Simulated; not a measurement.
**B2ClHO: rigid scan of one bond length, by script**

A script is to give a rigid scan of one bond length; the system is B2ClHO. SMILES: ClB1BO1.

All numbers are computed with the Python package of the program. Level of theory: PBE+D4/def2-SVP.

### 1 Starting point

Bond lengths: Cl1–B2 1.783 Å, B2–B3 1.683 Å, B2–O4 1.505 Å, B3–O4 1.416 Å, B3–H5 1.186 Å. Angles: Cl1–B2–B3 140.4°, Cl1–B2–O4 151.4°, B3–B2–O4 52.4°, B2–B3–O4 57.3°, B2–B3–H5 137.9°, O4–B3–H5 150.0°, B2–O4–B3 70.3°.

b2clho.xyz, read by the script:

```xyz
5

Cl   -2.31880   -0.15040    0.09380
B    -0.57460   -0.45640    0.29930
B     0.91140    0.29330    0.04920
O     0.71580   -1.09610   -0.13830
H     1.31610    1.33580   -0.34550
```

### 2 The script

b2clho.py

```python
'''Stretching a bond of B2ClHO, the rest held rigid.'''

import dft
import numpy as np

BASIS = 'def2-SVP'
FUNCTIONAL = 'pbe'
DISPERSION = 'd4'

b2clho = dft.Crystal.molecule_from_extxyz('b2clho.xyz')

symbols = [site.symbol for site in b2clho.cartesian_sites]
start = np.array([site.position_ang for site in b2clho.cartesian_sites])
axis = (start[0] - start[1]) / np.linalg.norm(start[0] - start[1])
moving = [0]
lengths, energies = [1.569, 1.64, 1.711, 1.783, 1.854, 1.925, 1.997, 2.104], []
for length in lengths:
    xyz = start.copy()
    xyz[moving] += (length - np.linalg.norm(start[0] - start[1])) * axis
    point = dft.Crystal.molecule()
    for symbol, xyz in zip(symbols, xyz):
        point = point.atom(symbol, xyz.tolist())
    calc = (
        point.calculation()
        .basis(gaussian=BASIS)  # atom-centred Gaussian functions
        .functional(FUNCTIONAL, dispersion=DISPERSION)  # level of theory
    )
    report = calc.run(threads=1, pin='off').report
    energies.append(report['free_energy_ev'])
    print(f'r = {length:6.3f} A  E = {energies[-1]:.5f} eV  <S^2> = {abs(report["mean_field"]["state"]["spin_squared"]):.3f}')

# quartic fit about the minimum
fit = np.polynomial.Polynomial.fit(lengths, np.array(energies) - min(energies), 4).convert()
roots = [r.real for r in fit.deriv().roots() if abs(r.imag) < 1e-9 and fit.deriv(2)(r.real) > 0]
r_e = min(roots, key=lambda r: abs(r - lengths[int(np.argmin(energies))]))
print(f'minimum of the fit at {r_e:.4f} A, force constant {fit.deriv(2)(r_e):.2f} eV/A^2')
```

### 3 What the engine is handed

The engine receives this input (first run):

```yaml
crystal:
  periodic: [false, false, false]
  atoms:
    - { symbol: Cl, position_ang: [-2.1096956961924813, -0.18708496558026647, 0.118436471982826] }
    - { symbol: B, position_ang: [-0.5746, -0.4564, 0.2993] }
    - { symbol: B, position_ang: [0.9114, 0.2933, 0.0492] }
    - { symbol: O, position_ang: [0.7158, -1.0961, -0.1383] }
    - { symbol: H, position_ang: [1.3161, 1.3358, -0.3455] }
basis:
  gaussian:
    orbitals: def2-SVP
hamiltonian:
  xc: pbe
  dispersion: d4
```

### 4 Launch

On the command line:

```sh
$ python b2clho.py
```

Log:

```text
r =  1.569 A  E = -15921.91678 eV  <S^2> = 0.000
r =  1.640 A  E = -15922.22214 eV  <S^2> = 0.000
r =  1.711 A  E = -15922.33355 eV  <S^2> = 0.000
r =  1.783 A  E = -15922.30846 eV  <S^2> = 0.000
r =  1.854 A  E = -15922.19086 eV  <S^2> = 0.000
r =  1.925 A  E = -15922.01249 eV  <S^2> = 0.000
r =  1.997 A  E = -15921.79283 eV  <S^2> = 0.000
r =  2.104 A  E = -15921.42982 eV  <S^2> = 0.000
minimum of the fit at 1.7310 A, force constant 24.45 eV/A^2
```

It took 10 s on 1 thread of Arm Neoverse V1, shared host; peak memory 0.16 GiB.

### 5 What changed from run to run

The engine's inputs for some of the other runs:

Run 3, against run 1:

```diff
@@ -4 +4 @@
-    - { symbol: Cl, position_ang: [-2.1096956961924813, -0.18708496558026647, 0.118436471982826] }
+    - { symbol: Cl, position_ang: [-2.248627237849162, -0.16271101090365575, 0.10206768869510215] }
```

Run 6, against run 1:

```diff
@@ -4 +4 @@
-    - { symbol: Cl, position_ang: [-2.1096956961924813, -0.18708496558026647, 0.118436471982826] }
+    - { symbol: Cl, position_ang: [-2.458002941472611, -0.1259784313205946, 0.07739924064177185] }
```

Run 8, against run 1:

```diff
@@ -4 +4 @@
-    - { symbol: Cl, position_ang: [-2.1096956961924813, -0.18708496558026647, 0.118436471982826] }
+    - { symbol: Cl, position_ang: [-2.633134955251103, -0.09525351662261353, 0.05676535184950024] }
```

Lines on the test bed's own set-up are left out of the output.

### 6 Run by run

One row for each of the 8 runs:

```csv
run,distance (Å),energy from run 3 (eV),SCF cycles,CPU time (s)
1,1.57,0.4168,16,0.96
2,1.64,0.1114,16,1
3,1.71,0.0000,16,1
4,1.78,0.0251,16,1
5,1.85,0.1427,16,1
6,1.93,0.3211,16,1
7,2.00,0.5407,16,1
8,2.10,0.9037,18,1.1
```

### 7 Results

| quantity | value |
| --- | --- |
| bond length at the fit's minimum | 1.7310 Å |
| runs compared | 8 |
| range of energy | 0.904 eV |
| lowest point, distance (Å) | 1.71 |

The curve has its lowest point inside the range, at 1.71. The ends stand 0.417 and 0.904 eV above it. The distance scanned is the script's pair 1, 0. The rest of the molecule is held rigid at a force-field or estimated start geometry, and the basis set is modest; single-reference methods fail as a bond breaks. The orbitals are restricted, so S² is zero by construction.
